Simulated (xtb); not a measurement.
# CH6OSiZn (SMILES [CH3][Zn][O][SiH3]): GFN0-xTB, part 2 of 2

xtb 6.7.1. Earlier steps stand in the parts before.

## Step 3: The distorted shape

The input, coord:

```
$coord angs
     0.0340610     3.2347060    -0.6372130  C
     0.3939010     1.4987260     0.2540070  Zn
     0.7798610    -0.0376140     0.9978070  O
     1.0873010    -1.4282540     1.7319070  Si
     0.6439910     3.3388860    -1.5259130  H
     0.2587610     4.0635260     0.0224570  H
    -1.0044190     3.3143260    -0.9325930  H
     2.5388710    -1.6508440     1.6866870  H
     0.6172710    -1.3310940     3.1215370  H
    -0.2000600    -3.3430500     0.4418100  H
$end
```

Command:

```sh
xtb --grad --gfn0 -- coord | tee coord.out
```

Standard output:

```text
* xtb version 6.7.1
   ID    Z sym.   atoms
    1    6 C      1
    2   30 Zn     2
    3    8 O      3
    4   14 Si     4
    5    1 H      5-10

           -------------------------------------------------
          |                Calculation Setup                |
           -------------------------------------------------

          program call               : xtb --grad --gfn0 -- coord
          coordinate file            : coord
          omp threads                :                     1

molecular fragmentation (1/2 indicates fragments):
1111111112
# atoms in fragment 1/2:     9     1
 fragment masses (1/2) :      126.51        1.01
CMA distance (Bohr)    :   8.009
constraining FC (au)   :  0.0500
########################################################################
[WARNING] Please study the warnings concerning your input carefully
-1- prog_main_parseArguments: The use of '--gfn0' is discouraged, please use '--gfn 0' next time
########################################################################

           -------------------------------------------------
          |                 G F N 0 - x T B                 |
           -------------------------------------------------

      * Hamiltonian:
        H0-scaling (s, p, d)           2.000000    2.486800    2.270000
        zeta-weighting                 1.000000
      * Dispersion:
        s8                             2.850000
        a1                             0.800000
        a2                             4.600000
        s9                             0.000000
      * Repulsion:
        kExp                           1.500000
        rExp                           1.000000
      * Coulomb:
        alpha                          0.000000
        third order                    atomic
        anisotropic                    false
      * Polar bond correction:
        rad-shift                      0.053700
        strength                      -0.012900
        en-exp                         3.484700
        en-scale                       0.509700

          ...................................................
          :                      SETUP                      :
          :.................................................:
          :  # basis functions                  34          :
          :  # atomic orbitals                  33          :
          :  # shells                           21          :
          :  # electrons                        22          :
          :  electronic temp.          300.0000000     K    :
          :  accuracy                    1.0000000          :
          :  -> integral cutoff          0.2500000E+02      :
          :  -> integral neglect         0.1000000E-07      :
          ...................................................
  Checking positiv definite overlap ...  done.

         #    Occupation            Energy/Eh            Energy/eV
      -------------------------------------------------------------
         1        2.0000           -0.6811038             -18.5338
       ...           ...                  ...                  ...
         5        2.0000           -0.5301673             -14.4266
         6        2.0000           -0.4803160             -13.0701
         7        2.0000           -0.4794724             -13.0471
         8        2.0000           -0.4503967             -12.2559
         9        2.0000           -0.4467999             -12.1580
        10        2.0000           -0.4410937             -12.0028
        11        2.0000           -0.4312193             -11.7341 (HOMO)
        12                         -0.3075146              -8.3679 (LUMO)
        13                         -0.2474084              -6.7323
        14                         -0.2171179              -5.9081
        15                         -0.1992631              -5.4222
        16                         -0.1401595              -3.8139
       ...                                ...                  ...
        33                          1.0154194              27.6310
      -------------------------------------------------------------
                  HL-Gap            0.1237046 Eh            3.3662 eV
             Fermi-level            0.0000000 Eh            0.0000 eV

 EHT (total)                   0 d,  0 h,  0 min,  0.002 sec
 EHT setup                      ...        0 min,  0.000 sec (  3.747%)
 Coordination number            ...        0 min,  0.000 sec (  1.833%)
 EEQ model density              ...        0 min,  0.000 sec (  1.543%)
 D4 Dispersion                  ...        0 min,  0.000 sec (  4.813%)
 Integral evaluation            ...        0 min,  0.001 sec ( 27.849%)
 Cholesky factorization         ...        0 min,  0.000 sec (  1.974%)
 Zeroth order Hamiltonian       ...        0 min,  0.000 sec ( 12.450%)
 Gradient calculation           ...        0 min,  0.001 sec ( 39.854%)

         :::::::::::::::::::::::::::::::::::::::::::::::::::::
         ::                     SUMMARY                     ::
         :::::::::::::::::::::::::::::::::::::::::::::::::::::
         :: total energy             -11.334910482927 Eh    ::
         :: gradient norm              0.053242517335 Eh/a0 ::
         :: HOMO-LUMO gap              3.366174234145 eV    ::
         ::.................................................::
         :: H0 energy                -11.350628566220 Eh    ::
         :: repulsion energy           0.105875804164 Eh    ::
         :: electrostat energy        -0.087992586947 Eh    ::
         :: -> Gsolv                   0.000000000000 Eh    ::
         ::    -> Gsasa                0.000000000000 Eh    ::
         ::    -> Gshift               0.000000000000 Eh    ::
         :: dispersion energy         -0.002165133924 Eh    ::
         :: short-range corr.         -0.000000000000 Eh    ::
         :: add. restraining           0.000000000000 Eh    ::
         :: total charge               0.000000000000 e     ::
         :::::::::::::::::::::::::::::::::::::::::::::::::::::

           -------------------------------------------------
          |                Property Printout                |
           -------------------------------------------------

    * Orbital Energies and Occupations

         #    Occupation            Energy/Eh            Energy/eV
      -------------------------------------------------------------
         1        2.0000           -0.6811038             -18.5338
         2        2.0000           -0.6238438             -16.9757
         3        2.0000           -0.5806877             -15.8013
         4        2.0000           -0.5302137             -14.4278
         5        2.0000           -0.5301673             -14.4266
         6        2.0000           -0.4803160             -13.0701
         7        2.0000           -0.4794724             -13.0471
         8        2.0000           -0.4503967             -12.2559
         9        2.0000           -0.4467999             -12.1580
        10        2.0000           -0.4410937             -12.0028
        11        2.0000           -0.4312193             -11.7341 (HOMO)
        12                         -0.3075146              -8.3679 (LUMO)
        13                         -0.2474084              -6.7323
        14                         -0.2171179              -5.9081
        15                         -0.1992631              -5.4222
        16                         -0.1401595              -3.8139
        17                         -0.1268940              -3.4530
        18                         -0.1266440              -3.4462
        19                         -0.1114853              -3.0337
        20                         -0.1053862              -2.8677
        21                         -0.1019462              -2.7741
        22                         -0.0476409              -1.2964
       ...                                ...                  ...
        33                          1.0154194              27.6310
      -------------------------------------------------------------
                  HL-Gap            0.1237046 Eh            3.3662 eV
             Fermi-level            0.0000000 Eh            0.0000 eV

     #   Z          covCN         q      C6AA      α(0)
     1   6 C        3.612    -0.184    27.483     7.646
     2  30 Zn       1.599    -0.157   121.889    21.670
     3   8 O        1.506    -0.361    20.097     6.056
     4  14 Si       2.630     0.567   196.132    30.018
     5   1 H        0.925     0.109     1.708     2.044
     6   1 H        0.925     0.108     1.710     2.045
     7   1 H        0.925     0.108     1.715     2.048
     8   1 H        0.917    -0.081     4.932     3.473
     9   1 H        0.916    -0.081     4.929     3.472
    10   1 H        0.000    -0.028     8.973     5.477

 Mol. C6AA /au·bohr⁶  :       2079.624477
 Mol. C8AA /au·bohr⁸  :      90481.285439
 Mol. α(0) /au        :         83.950082

Wiberg/Mayer (AO) data.
largest (>0.10) Wiberg bond orders for each atom

 ---------------------------------------------------------------------------
     #   Z sym  total        # sym  WBO       # sym  WBO       # sym  WBO
 ---------------------------------------------------------------------------
     1   6 C    3.767 --     7 H    0.950     6 H    0.950     5 H    0.949
                             2 Zn   0.856
     2  30 Zn   1.649 --     1 C    0.856     3 O    0.627
     3   8 O    2.177 --     4 Si   1.441     2 Zn   0.627
     4  14 Si   3.645 --     3 O    1.441     8 H    0.896     9 H    0.895
                            10 H    0.371
     5   1 H    0.984 --     1 C    0.949
     6   1 H    0.984 --     1 C    0.950
     7   1 H    0.984 --     1 C    0.950
     8   1 H    0.941 --     4 Si   0.896
     9   1 H    0.941 --     4 Si   0.895
    10   1 H    0.400 --     4 Si   0.371
 ---------------------------------------------------------------------------

Topologies differ in total number of bonds
Writing topology from bond orders to xtbtopo.mol

 dipole moment from electron density (au)
     X       Y       Z
   1.1584   3.0176   1.0364  total (Debye):    8.628

           -------------------------------------------------
          | TOTAL ENERGY              -11.334910482927 Eh   |
          | GRADIENT NORM               0.053242517335 Eh/α |
          | HOMO-LUMO GAP               3.366174234145 eV   |
           -------------------------------------------------

------------------------------------------------------------------------
------------------------------------------------------------------------
 total:
 * wall-time:     0 d,  0 h,  0 min,  0.013 sec
 *  cpu-time:     0 d,  0 h,  0 min,  0.013 sec
 * ratio c/w:     1.000 speedup
 SCF:
 * wall-time:     0 d,  0 h,  0 min,  0.002 sec
 *  cpu-time:     0 d,  0 h,  0 min,  0.002 sec
 * ratio c/w:     0.999 speedup
```

Standard error:

```text
normal termination of xtb
```

Run time: 0.047 s. Hardware: 1 thread of Intel Xeon Platinum 8375C at 2.90GHz (Ice Lake), shared host.

## Step 4: Summary of results

The summary covers parts 1 to 2.

Level: GFN0-xTB.

| quantity | value |
| --- | --- |
| first shape: total energy | -11.40152 Eh |
| first shape: dipole moment | 2.65 D |
| first shape: HOMO energy | -11.73 eV |
| first shape: LUMO energy | -6.73 eV |
| first shape: HOMO–LUMO gap | 5.00 eV |
| first shape: dispersion energy | -5.06 kJ/mol |
| first shape: largest force on an atom | 0.881 eV/Å |
| first shape: mean polarisability (D4 model) | 73.3 bohr³ |
| distorted shape: total energy | -11.33491 Eh |
| distorted shape: dipole moment | 8.63 D |
| distorted shape: HOMO energy | -11.73 eV |
| distorted shape: LUMO energy | -8.37 eV |
| distorted shape: HOMO–LUMO gap | 3.37 eV |
| distorted shape: dispersion energy | -5.68 kJ/mol |
| distorted shape: largest force on an atom | 1.463 eV/Å |
| distorted shape: mean polarisability (D4 model) | 84.0 bohr³ |
| energy change with the Si4–H10 bond stretched from 1.469 to 2.644 Å | 1.813 eV |

**Reading.** With the Si4–H10 bond stretched from 1.469 to 2.644 Å the energy rises by 1.81 eV (42 kcal/mol). The first shape isn't relaxed at this level, so the change isn't measured from a minimum. The largest force (first shape) is 0.88 eV/Å: the shape isn't a stationary point for this species at this level.
